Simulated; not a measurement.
# HfMo3: one candidate structure

Where does HfMo3 go from the start given, Cu3Au (L1_2) type (Pm-3m, No. 221)?

Program: an electronic-structure code. Level of theory: DFT PBE, scalar-relativistic, plane waves, PAW. These are calculated values, not measurements.

## Step 1: The starting structure

Symmetry: Pm-3m, No. 221, cubic system. The conventional cell has a = 3.964 Å, b = 3.964 Å, c = 3.964 Å, α = 90.00°, β = 90.00°, γ = 90.00°. Hf (site symmetry m-3m) has 12 Mo at 2.80 Å as nearest neighbours. Around Mo (site symmetry 4/mmm) lie 4 Hf at 2.80 Å and 8 Mo at 2.80 Å.

Coordinates:

```
CELL_PARAMETERS angstrom
3.96427 0.00000 0.00000
0.00000 3.96427 0.00000
0.00000 0.00000 3.96427
ATOMIC_POSITIONS crystal
Hf 0.00000 0.00000 0.00000
Mo 0.00000 0.50000 0.50000
Mo 0.50000 0.00000 0.50000
Mo 0.50000 0.50000 0.00000
```

## Step 2: Probe: one point at the start

File input.yaml:

```yaml
crystal:
  lattice:
    - [3.9642676371, 0.0, 0.0]
    - [0.0, 3.9642676371, 0.0]
    - [0.0, 0.0, 3.9642676371]
  atoms:
    - { symbol: Hf, position: [0.0, 0.0, 0.0] }
    - { symbol: Mo, position: [0.0, 0.5, 0.5] }
    - { symbol: Mo, position: [0.5, 0.0, 0.5] }
    - { symbol: Mo, position: [0.5, 0.5, 0.0] }
basis:
  ecutwfc: 420
kpoints:
  mp_grid: { grid: [4, 4, 4] }
hamiltonian:
  xc: pbe
scf:
  occupations: { method: gaussian, width: 0.1 }
  lower_state_search: "off"
output:
  forces: true
  stress: true
  eigenvalues: true
```

Launch:

```sh
$ dft run input.yaml --threads 1 --pin off --max-ram 2560MiB --backend cpu --events-out ev --progress --plain --runs-dir out
```

The program printed (excerpt; [...] marks lines left out):

```text
[...]
SCF converged after 7 iterations
Free energy (F): -30587.080861 eV
[...]
E sigma→0 (E₀):  -30587.060870 eV
Entropy (-TS):   -0.039982 eV (-9.995 meV/atom)
Fermi energy:    22.967877 eV
[...]
--- Forces (eV/Å), atoms counted from 1 ---
  atom   1  Hf     0.00000000    -0.00000000     0.00000000
  atom   2  Mo     0.00000000    -0.00000000    -0.00000000
  atom   3  Mo     0.00000000    -0.00000000    -0.00000000
  atom   4  Mo     0.00000000    -0.00000000     0.00000000
[...]
--- Stress (GPa, compression-positive) ---
       26.039756      -0.000000       0.000000
        0.000000      26.039756       0.000000
        0.000000       0.000000      26.039756
  P = ⅓ Tr σ = 26.0398 GPa (260.398 kbar)
--- Band table (eV; the first three rows and the last of 10) ---
[...]
```

Wall time 1.6 s (1 thread of Arm Neoverse V2, shared host); peak memory 0.32 GiB.

From the probe: pressure 26.0 GPa, largest force 0.00 eV/Å, gap on this mesh none (metal). Stress or forces are large, so a loose relaxation on a coarse mesh comes first.

## Step 3: Rough relaxation on the coarse mesh

Edit input.yaml of step 2 so:

```diff
@@ -23 +23,6 @@
   eigenvalues: true
+relax:
+  adjacent_minimum: "off"
+  f_tol: 0.04
+  max_steps: 70
+  cell: { stress_tol: 0.4 }
```

Launch:

```sh
$ dft run input.yaml --threads 1 --pin off --max-ram 2560MiB --backend cpu --events-out ev --progress --plain --runs-dir out
```

The program printed:

```text
Warning: RAYON_NUM_THREADS=1 ignored (pool sized by the plan → 1); use --threads N
Engine: dft, aarch64-unknown-linux-gnu
Pseudopotentials: kind: paw
Pseudopotential: Hf, paw, valence charge 26, recommended cutoff 420 eV (normal), Hf.paw
Pseudopotential: Mo, paw, valence charge 14, recommended cutoff 420 eV (normal), Mo.paw
Functional definition: PBE
  parameter kappa = 0.804
  parameter beta = 0.06672455060314922
  exchange = pbe_x(kappa = kappa, mu = beta*pi^2/3)
  correlation = pbe_c(beta = beta)
Crystal: 4 atoms, lattice volume = 62.300 Å³
Basis set: ecut = 420 eV, 1213 PW (Γ), exchange–correlation on 54×54×54 points (8 copies of the dense FFT grid, shifted against one another)
Bands: 41, of which v1, the nominal top of the filled ones, is band 34 counted from 1 (33 counted from 0)
Symmetry: 48 space group operations
Space group: Pm-3m (ITA 221), of the structure as read, at distance tolerance 4.0e-5 Å
k-points: 10 of 64
Non-local potential: Hf, projectors of the file, l = 0: 3, l = 1: 2, l = 2: 2, l = 3: 3
Non-local potential: Mo, projectors of the file, l = 0: 3, l = 1: 2, l = 2: 2, l = 3: 1
PAW form: soft (Blöchl's): semilocal exchange-correlation on the pseudo side does not see the compensation charge
PAW one-centre angular grid: Hf, 590 points (default); XC on 64 Gauss nodes
PAW one-centre angular grid: Mo, 590 points (default); XC on 64 Gauss nodes
Initial density: superposition of atomic densities (neutral atoms: chi_scale 0, normalization atom), corrected by the library's trained network
Initial wavefunctions: pseudopotential atomic-orbital guess
Functional: x = pbe(κ = 0.804, μ = 0.2195149727645171), c = pbe(β = 0.06672455060314922)
SCF iter   1: F=—  HF=-30587.089404 eV  |F-HF|=—  |Δ(HF+E_count)|=         —  Δρ=7.62e-3  dr2=4.95e-2  ethr=1.77e-3  ⟨swp⟩=4.9  Hψ=1306  notcnv=0
preconditioner: auto → Kerker (q_TF=auto, 2.768 Å⁻¹)  [metal: Δε(μ)=0.024 eV  Ē_g=18.607 eV  σ=0.100 eV  W_gap=0.13  n_scr=26 (ndim 8)  ℏωp=36.4 eV  f_vac=0.000  D(μ)=8.28/eV (n_scr^D=122)]
SCF iter   2: F=—  HF=-30587.084113 eV  |F-HF|=—  |Δ(HF+E_count)|=   5.29e-3  Δρ=4.26e-3  dr2=1.64e-2  ethr=7.28e-5  ⟨swp⟩=1.4  Hψ=500  notcnv=0
SCF iter   3: F=—  HF=-30587.080970 eV  |F-HF|=—  |Δ(HF+E_count)|=   3.14e-3  Δρ=5.23e-4  dr2=1.36e-4  ethr=2.41e-5  ⟨swp⟩=2.0  Hψ=507  notcnv=0
SCF iter   4: F=—  HF=-30587.080913 eV  |F-HF|=—  |Δ(HF+E_count)|=   5.68e-5  Δρ=3.13e-4  dr2=5.75e-5  ethr=2.00e-7  ⟨swp⟩=2.0  Hψ=738  notcnv=0
SCF iter   5: F=—  HF=-30587.080864 eV  |F-HF|=—  |Δ(HF+E_count)|=   4.88e-5  Δρ=1.18e-4  dr2=9.20e-6  ethr=8.46e-8  ⟨swp⟩=2.1  Hψ=589  notcnv=0
SCF iter   6: F=—  HF=-30587.080861 eV  |F-HF|=—  |Δ(HF+E_count)|=   3.33e-6  Δρ=2.34e-5  dr2=3.84e-7  ethr=1.35e-8  ⟨swp⟩=2.0  Hψ=734  notcnv=0
SCF iter   7: F=-30587.080861 eV  HF=-30587.080861 eV  |F-HF|=1.22e-8  |Δ(HF+E_count)|=   1.59e-7  Δρ=3.27e-6  dr2=7.11e-9  ethr=1.47e-10  ⟨swp⟩=6.7  Hψ=1514  notcnv=0
SCF 1 converged in 7 iterations: F = -30587.080861 eV  dr2 = 7.11e-9
relax step   1: F+E_penalty+E_count = -30587.08086068 eV  Δ(F+E_penalty+E_count) = +0.000e0 eV  max|allowed force component| = 1.352e-28 eV/Å  Δτ_max = 0.0000 Å  P = +26.040 GPa  Ω = 62.300 Å³  (7 SCF iters, dr2 threshold 1.00e-7 eV, accepted)
Crystal: 4 atoms, lattice volume = 71.863 Å³
Basis set: ecut = 420 eV, 1365 PW (Γ), exchange–correlation on 54×54×54 points (8 copies of the dense FFT grid, shifted against one another)
Initial density: handed on by an earlier stage of this run
Initial wavefunctions: those handed on with the density
iter 1 solved again at ethr=1.38e-3 eV; its pass at ethr=3.10e-3 eV (dr2=9.39e-1 eV) is discarded
SCF iter   1: F=—  HF=-30587.781476 eV  |F-HF|=—  |Δ(HF+E_count)|=         —  Δρ=2.08e-2  dr2=9.44e-1  ethr=1.38e-3  ⟨swp⟩=1.0  Hψ=2209  notcnv=0
preconditioner: auto → Kerker (q_TF=auto, 2.703 Å⁻¹)  [metal: Δε(μ)=0.059 eV  Ē_g=7.006 eV  σ=0.100 eV  W_gap=0.31  n_scr=26 (ndim 8)  ℏωp=26.3 eV  f_vac=0.000  D(μ)=7.61/eV (n_scr^D=92)]
SCF iter   2: F=—  HF=-30587.668974 eV  |F-HF|=—  |Δ(HF+E_count)|=   1.13e-1  Δρ=1.15e-2  dr2=2.92e-1  ethr=1.38e-3  ⟨swp⟩=1.8  Hψ=473  notcnv=0
SCF iter   3: F=—  HF=-30587.626243 eV  |F-HF|=—  |Δ(HF+E_count)|=   4.27e-2  Δρ=2.93e-3  dr2=8.47e-3  ethr=4.29e-4  ⟨swp⟩=2.1  Hψ=672  notcnv=0
SCF iter   4: F=—  HF=-30587.613025 eV  |F-HF|=—  |Δ(HF+E_count)|=   1.32e-2  Δρ=1.63e-3  dr2=1.91e-3  ethr=1.25e-5  ⟨swp⟩=3.0  Hψ=874  notcnv=0
SCF iter   5: F=—  HF=-30587.613309 eV  |F-HF|=—  |Δ(HF+E_count)|=   2.84e-4  Δρ=5.54e-4  dr2=3.29e-4  ethr=2.81e-6  ⟨swp⟩=2.0  Hψ=748  notcnv=0
SCF iter   6: F=—  HF=-30587.613163 eV  |F-HF|=—  |Δ(HF+E_count)|=   1.46e-4  Δρ=9.87e-5  dr2=6.16e-6  ethr=4.84e-7  ⟨swp⟩=2.0  Hψ=747  notcnv=0
SCF iter   7: F=—  HF=-30587.613165 eV  |F-HF|=—  |Δ(HF+E_count)|=   1.55e-6  Δρ=3.23e-5  dr2=1.16e-6  ethr=9.06e-9  ⟨swp⟩=2.0  Hψ=749  notcnv=0
SCF iter   8: F=-30587.613164 eV  HF=-30587.613164 eV  |F-HF|=9.21e-8  |Δ(HF+E_count)|=   4.94e-7  Δρ=8.81e-6  dr2=6.41e-8  ethr=5.88e-10  ⟨swp⟩=7.2  Hψ=1808  notcnv=0
SCF 2 converged in 8 iterations: F = -30587.613164 eV  dr2 = 6.41e-8
relax step   2: F+E_penalty+E_count = -30587.61316404 eV  Δ(F+E_penalty+E_count) = -5.323e-1 eV  max|allowed force component| = 3.892e-29 eV/Å  Δτ_max = 0.0000 Å  P = -4.938 GPa  Ω = 71.863 Å³  energy of the carried Pulay correction = -3.402e-3 eV  (8 SCF iters, dr2 threshold 4.00e-7 eV, accepted)
Crystal: 4 atoms, lattice volume = 70.147 Å³
Basis set: ecut = 420 eV, 1357 PW (Γ), exchange–correlation on 54×54×54 points (8 copies of the dense FFT grid, shifted against one another)
iter 1 solved again at ethr=4.15e-5 eV; its pass at ethr=3.10e-3 eV (dr2=2.82e-2 eV) is discarded
SCF iter   1: F=—  HF=-30587.648735 eV  |F-HF|=—  |Δ(HF+E_count)|=         —  Δρ=3.75e-3  dr2=2.80e-2  ethr=4.15e-5  ⟨swp⟩=1.0  Hψ=1868  notcnv=0
preconditioner: auto → Kerker (q_TF=auto, 2.714 Å⁻¹)  [metal: Δε(μ)=0.061 eV  Ē_g=7.366 eV  σ=0.100 eV  W_gap=0.32  n_scr=26 (ndim 8)  ℏωp=26.6 eV  f_vac=0.000  D(μ)=7.18/eV (n_scr^D=80)]
SCF iter   2: F=—  HF=-30587.645431 eV  |F-HF|=—  |Δ(HF+E_count)|=   3.30e-3  Δρ=2.02e-3  dr2=8.14e-3  ethr=4.12e-5  ⟨swp⟩=1.5  Hψ=424  notcnv=0
SCF iter   3: F=—  HF=-30587.644095 eV  |F-HF|=—  |Δ(HF+E_count)|=   1.34e-3  Δρ=2.64e-4  dr2=6.88e-5  ethr=1.20e-5  ⟨swp⟩=2.0  Hψ=516  notcnv=0
SCF iter   4: F=—  HF=-30587.644016 eV  |F-HF|=—  |Δ(HF+E_count)|=   7.91e-5  Δρ=2.37e-4  dr2=2.10e-5  ethr=1.01e-7  ⟨swp⟩=3.0  Hψ=874  notcnv=0
SCF iter   5: F=—  HF=-30587.643985 eV  |F-HF|=—  |Δ(HF+E_count)|=   3.09e-5  Δρ=6.31e-5  dr2=2.01e-6  ethr=3.09e-8  ⟨swp⟩=3.0  Hψ=700  notcnv=0
SCF iter   6: F=-30587.643984 eV  HF=-30587.643984 eV  |F-HF|=9.91e-8  |Δ(HF+E_count)|=   5.86e-7  Δρ=1.38e-5  dr2=1.65e-7  ethr=5.88e-10  ⟨swp⟩=6.4  Hψ=1858  notcnv=0
SCF 3 converged in 6 iterations: F = -30587.643984 eV  dr2 = 1.65e-7
relax step   3: F+E_penalty+E_count = -30587.64398404 eV  Δ(F+E_penalty+E_count) = -3.082e-2 eV  max|allowed force component| = 9.729e-30 eV/Å  Δτ_max = 0.0000 Å  P = -0.636 GPa  Ω = 70.147 Å³  energy of the carried Pulay correction = -2.828e-3 eV  (6 SCF iters, dr2 threshold 4.00e-7 eV, accepted)
Crystal: 4 atoms, lattice volume = 69.900 Å³
iter 1 solved again at ethr=8.79e-7 eV; its pass at ethr=3.10e-3 eV (dr2=5.98e-4 eV) is discarded
SCF iter   1: F=—  HF=-30587.644715 eV  |F-HF|=—  |Δ(HF+E_count)|=         —  Δρ=5.29e-4  dr2=5.65e-4  ethr=8.79e-7  ⟨swp⟩=2.0  Hψ=1698  notcnv=0
preconditioner: auto → Kerker (q_TF=auto, 2.716 Å⁻¹)  [metal: Δε(μ)=0.038 eV  Ē_g=7.338 eV  σ=0.100 eV  W_gap=0.20  n_scr=26 (ndim 8)  ℏωp=26.6 eV  f_vac=0.000  D(μ)=7.77/eV (n_scr^D=92)]
SCF iter   2: F=—  HF=-30587.644649 eV  |F-HF|=—  |Δ(HF+E_count)|=   6.59e-5  Δρ=2.85e-4  dr2=1.62e-4  ethr=8.30e-7  ⟨swp⟩=1.6  Hψ=427  notcnv=0
SCF iter   3: F=—  HF=-30587.644551 eV  |F-HF|=—  |Δ(HF+E_count)|=   9.76e-5  Δρ=8.02e-5  dr2=7.50e-6  ethr=2.38e-7  ⟨swp⟩=2.0  Hψ=585  notcnv=0
SCF iter   4: F=—  HF=-30587.644542 eV  |F-HF|=—  |Δ(HF+E_count)|=   9.51e-6  Δρ=3.47e-5  dr2=9.30e-7  ethr=1.10e-8  ⟨swp⟩=2.9  Hψ=801  notcnv=0
iter 5 did not close the SCF: its close was put off for the readings that it lacked (scf_convergence_deferred on its scf_iter line)
SCF iter   5: F=-30587.644542 eV  HF=-30587.644542 eV  |F-HF|=9.43e-8  |Δ(HF+E_count)|=   1.95e-7  Δρ=1.32e-5  dr2=6.28e-8  ethr=1.37e-9  ⟨swp⟩=2.0  Hψ=754  notcnv=0
SCF iter   6: F=-30587.644542 eV  HF=-30587.644542 eV  |F-HF|=1.36e-9  |Δ(HF+E_count)|=   3.93e-8  Δρ=1.95e-6  dr2=3.26e-9  ethr=9.24e-11  ⟨swp⟩=2.4  Hψ=1591  notcnv=0
SCF 4 converged in 6 iterations: F = -30587.644542 eV  dr2 = 3.26e-9
relax step   4: F+E_penalty+E_count = -30587.64454176 eV  Δ(F+E_penalty+E_count) = -5.577e-4 eV  max|allowed force component| = 7.494e-30 eV/Å  Δτ_max = 0.0000 Å  P = +0.021 GPa  Ω = 69.900 Å³  energy of the carried Pulay correction = -2.744e-3 eV  (6 SCF iters, dr2 threshold 4.00e-7 eV, accepted)
Basis set: ecut = 420 eV, 1357 PW (Γ), exchange–correlation on 60×60×60 points (8 copies of the dense FFT grid, shifted against one another)
Initial wavefunctions: pseudopotential atomic-orbital guess (no wavefunctions were taken with the density)
iter 1 solved again at ethr=2.70e-8 eV; its pass at ethr=3.10e-3 eV (dr2=1.84e-5 eV) is discarded
SCF iter   1: F=—  HF=-30587.647050 eV  |F-HF|=—  |Δ(HF+E_count)|=         —  Δρ=2.49e-4  dr2=4.64e-6  ethr=2.70e-8  ⟨swp⟩=3.1  Hψ=2399  notcnv=0
preconditioner: auto → Kerker (q_TF=auto, 2.716 Å⁻¹)  [metal: Δε(μ)=0.037 eV  Ē_g=7.332 eV  σ=0.100 eV  W_gap=0.20  n_scr=26 (ndim 8)  ℏωp=26.6 eV  f_vac=0.000  D(μ)=7.83/eV (n_scr^D=92)]
SCF iter   2: F=—  HF=-30587.647055 eV  |F-HF|=—  |Δ(HF+E_count)|=   5.19e-6  Δρ=1.34e-4  dr2=2.26e-6  ethr=6.83e-9  ⟨swp⟩=2.3  Hψ=697  notcnv=0
SCF iter   3: F=—  HF=-30587.647059 eV  |F-HF|=—  |Δ(HF+E_count)|=   4.61e-6  Δρ=7.60e-5  dr2=5.30e-7  ethr=3.32e-9  ⟨swp⟩=2.0  Hψ=584  notcnv=0
SCF iter   4: F=—  HF=-30587.647061 eV  |F-HF|=—  |Δ(HF+E_count)|=   1.98e-6  Δρ=2.86e-5  dr2=7.63e-8  ethr=7.79e-10  ⟨swp⟩=2.4  Hψ=661  notcnv=0
SCF iter   5: F=—  HF=-30587.647062 eV  |F-HF|=—  |Δ(HF+E_count)|=   3.19e-7  Δρ=6.03e-6  dr2=3.17e-9  ethr=1.12e-10  ⟨swp⟩=2.8  Hψ=755  notcnv=0
SCF iter   6: F=-30587.647062 eV  HF=-30587.647062 eV  |F-HF|=2.00e-10  |Δ(HF+E_count)|=   1.41e-8  Δρ=7.43e-7  dr2=6.24e-11  ethr=3.76e-12  ⟨swp⟩=3.9  Hψ=1233  notcnv=0
SCF 5 converged in 6 iterations: F = -30587.647062 eV  dr2 = 6.24e-11
relax step   5: F+E_penalty+E_count = -30587.64706165 eV  Δ(F+E_penalty+E_count) = -2.520e-3 eV  max|allowed force component| = 3.944e-30 eV/Å  Δτ_max = 0.0000 Å  P = +0.016 GPa  Ω = 69.900 Å³  stress off target by 1.65e-2 GPa  SCF on the basis re-selected at this cell (its energy is not comparable with the rows above)  (6 SCF iters)
basis re-selected at this cell: Δ(F+E_penalty+E_count) = -2.520e-3 eV, ΔP = -0.005 GPa vs the last step (what re-selecting the basis moved, of the pressure what is left beyond the Pulay correction that the steps carried, after the strain that the cell walked since its last selection, with what the two solves' SCF thresholds leave and, on support functions, any second-order correction that the steps lacked; it is no measure of the basis error at this ecutwfc). The dense FFT grid was sized anew with the basis: this SCF ran on 30×30×30 points, the steps before it on 27×27×27, so part of this shift can come from that change (see relax.cell in the input reference). This SCF's stress stands 1.65e-2 GPa from its target on what of the cell is left free (relax.cell.stress_tol is 4.00e-1 GPa) and its largest allowed force component is 3.94e-30 eV/Å (relax.f_tol is 4.00e-2 eV/Å): within both
SCF converged after 6 iterations
Free energy (F): -30587.647062 eV
Harris-Foulkes:  -30587.647062 eV  (|F-HF|=2.00e-10)
Internal energy: -30587.607933 eV  (E = F + TS)
E sigma→0 (E₀):  -30587.627497 eV
Entropy (-TS):   -0.039129 eV (-9.782 meV/atom)
Fermi energy:    20.115370 eV
--- Per-component energies (eV) ---
  E_band       = -129.007378
  E_kinetic    = 1746.289378
  E_local      = -7800.273827  (includes V_loc(G=0)·N_el)
  E_nonlocal   = -813.186973
  E_hartree    = 3351.521604
  E_xc         = -849.618856
  E_vxc        = -951.883974  (∫ρ·V_xc dr)
  E_paw        = -16533.131359  (= ΣΔE_a)
  E_vpaw       = 987.004416  (= ΣTr[D̂ρ^β])
  E_aug_tail   = 0.000127  (compensation charges beyond the density's cutoff)
  E_ewald      = -9689.208028
  E_smearing   = -0.039129  (= −TS)
  E_closure    = -0.000000  (closes the sum)
  Σ components = -30587.647062   (vs F -30587.647062, Δ=0.00e0)
--- Forces (eV/Å), atoms counted from 1 ---
  atom   1  Hf    -0.00000000    -0.00000000    -0.00000000
  atom   2  Mo     0.00000000    -0.00000000    -0.00000000
  atom   3  Mo    -0.00000000     0.00000000    -0.00000000
  atom   4  Mo     0.00000000    -0.00000000     0.00000000
  max |Σ_I F_I| component: 9.47e-30 eV/Å
--- Stress (GPa, compression-positive) ---
        0.016491       0.000000      -0.000000
        0.000000       0.016491      -0.000000
       -0.000000      -0.000000       0.016491
  P = ⅓ Tr σ = 0.0165 GPa (0.165 kbar)
--- Band table (eV; the first three rows and the last of 10) ---
  k-point 0: bands = ["-41.1796", "-40.5694", "-40.4276", "-40.4276", "-14.9459", "-14.9459", "-14.9459", "-14.5161", "-14.5161", "-14.5161", "-14.2694", "-14.2694", "-14.2694", "-9.8531", "-9.8531", "-9.8531", "8.8844", "8.8844", "8.8844", "8.8871", "8.8871", "8.8871", "8.8904", "13.1985", "15.5799", "15.6622", "15.6622", "16.3668", "16.3668", "16.3668", "19.7898", "19.7898", "19.7898", "22.1780", "22.1780", "23.5465", "23.7307", "23.7307", "23.7307", "24.1303", "24.1303"]
  k-point 1: bands = ["-41.1741", "-40.5556", "-40.4472", "-40.4273", "-14.8867", "-14.8867", "-14.8498", "-14.5395", "-14.5395", "-14.5236", "-14.3682", "-14.3025", "-14.3025", "-9.8940", "-9.8673", "-9.8673", "8.8806", "8.8817", "8.8829", "8.8829", "8.8869", "8.8869", "8.8885", "13.9904", "15.9718", "16.2061", "16.2886", "16.7367", "16.9503", "16.9503", "19.1319", "20.1574", "20.1574", "21.2310", "21.2310", "21.3500", "21.8283", "22.2526", "22.6570", "24.0628", "24.0628"]
  k-point 2: bands = ["-41.1685", "-40.5332", "-40.4755", "-40.4271", "-14.8014", "-14.8014", "-14.6479", "-14.5935", "-14.5935", "-14.5730", "-14.5311", "-14.3312", "-14.3312", "-9.9347", "-9.8815", "-9.8815", "8.8766", "8.8770", "8.8814", "8.8814", "8.8866", "8.8867", "8.8867", "15.5261", "15.8900", "16.9867", "17.2034", "17.5382", "18.0672", "18.4231", "18.4231", "18.7824", "18.7824", "20.0720", "20.4680", "21.1229", "21.1229", "21.1387", "22.6033", "22.6867", "22.6867"]
  k-point 9: bands = ["-41.1629", "-40.4793", "-40.4793", "-40.4793", "-15.1339", "-14.9215", "-14.9215", "-14.9215", "-14.2894", "-14.2894", "-14.2894", "-14.2756", "-14.2756", "-9.8539", "-9.8539", "-9.8539", "8.8826", "8.8826", "8.8826", "8.8863", "8.8863", "8.8863", "8.8889", "15.4898", "15.9040", "15.9040", "15.9040", "19.2004", "19.2004", "19.2004", "19.6748", "19.6748", "19.6748", "20.1199", "20.1199", "21.2857", "21.4623", "21.4623", "21.4623", "23.6027", "23.6027"]
--- Relaxed structure (4 steps of the walk, 4 accepted, 1 SCFs on fresh bases) ---
  F+E_penalty+E_count = -30587.64706165 eV   max|allowed force component| = 3.944e-30 eV/Å   (the final SCF, on the basis selected at the relaxed cell)
  cell:  # Å, volume = 69.9005 Å³
    - [4.119331013665732, 3.209883240645393e-34, -2.5679065925163143e-34]
    - [1.1555579666323415e-33, 4.119331013665732, 0.0]
    - [-7.703719777548943e-34, 0.0, 4.119331013665732]
  atoms:
    - { symbol: Hf, position: [7.6921877071944165e-34, -3.2388158767136106e-34, -1.2145559537676267e-34] }
    - { symbol: Mo, position: [-2.672023098288924e-34, 0.5, 0.5] }
    - { symbol: Mo, position: [0.5, 7.125394928770099e-34, 0.5] }
    - { symbol: Mo, position: [0.5, 0.5, -5.667927784248605e-35] }
```

It took 9.4 s on 1 thread of Arm Neoverse V2, shared host; peak memory 0.34 GiB.

Step by step:

```csv
step,energy from step 1 (eV/cell),largest force component (eV/Å),pressure (GPa),volume (Å³)
1,0.0000,0.0000,26.04,62.30
2,-0.5323,0.0000,-4.94,71.86
3,-0.5631,0.0000,-0.64,70.15
4,-0.5637,0.0000,0.02,69.90
5,-0.5662,0.0000,0.02,69.90
```

Step 1 is the start. Step 5 repeats the geometry before it on a plane-wave basis chosen anew for that cell, so its energy need not be comparable with the rows above.

|  | before | after | change |
| --- | --- | --- | --- |
| a (Å) | 3.964 | 4.119 | +3.9 % |
| b (Å) | 3.964 | 4.119 | +3.9 % |
| c (Å) | 3.964 | 4.119 | +3.9 % |
| volume (Å³/atom) | 15.58 | 17.48 | +12.2 % |
| shortest distance (Å) | 2.803 | 2.913 | +3.9 % |
| space group (0.01 Å) | Pm-3m | Pm-3m | same |

The run keeps the 48 symmetry operations of the start, so it could not have lowered the symmetry.

(Continued in part 2 of 2.)
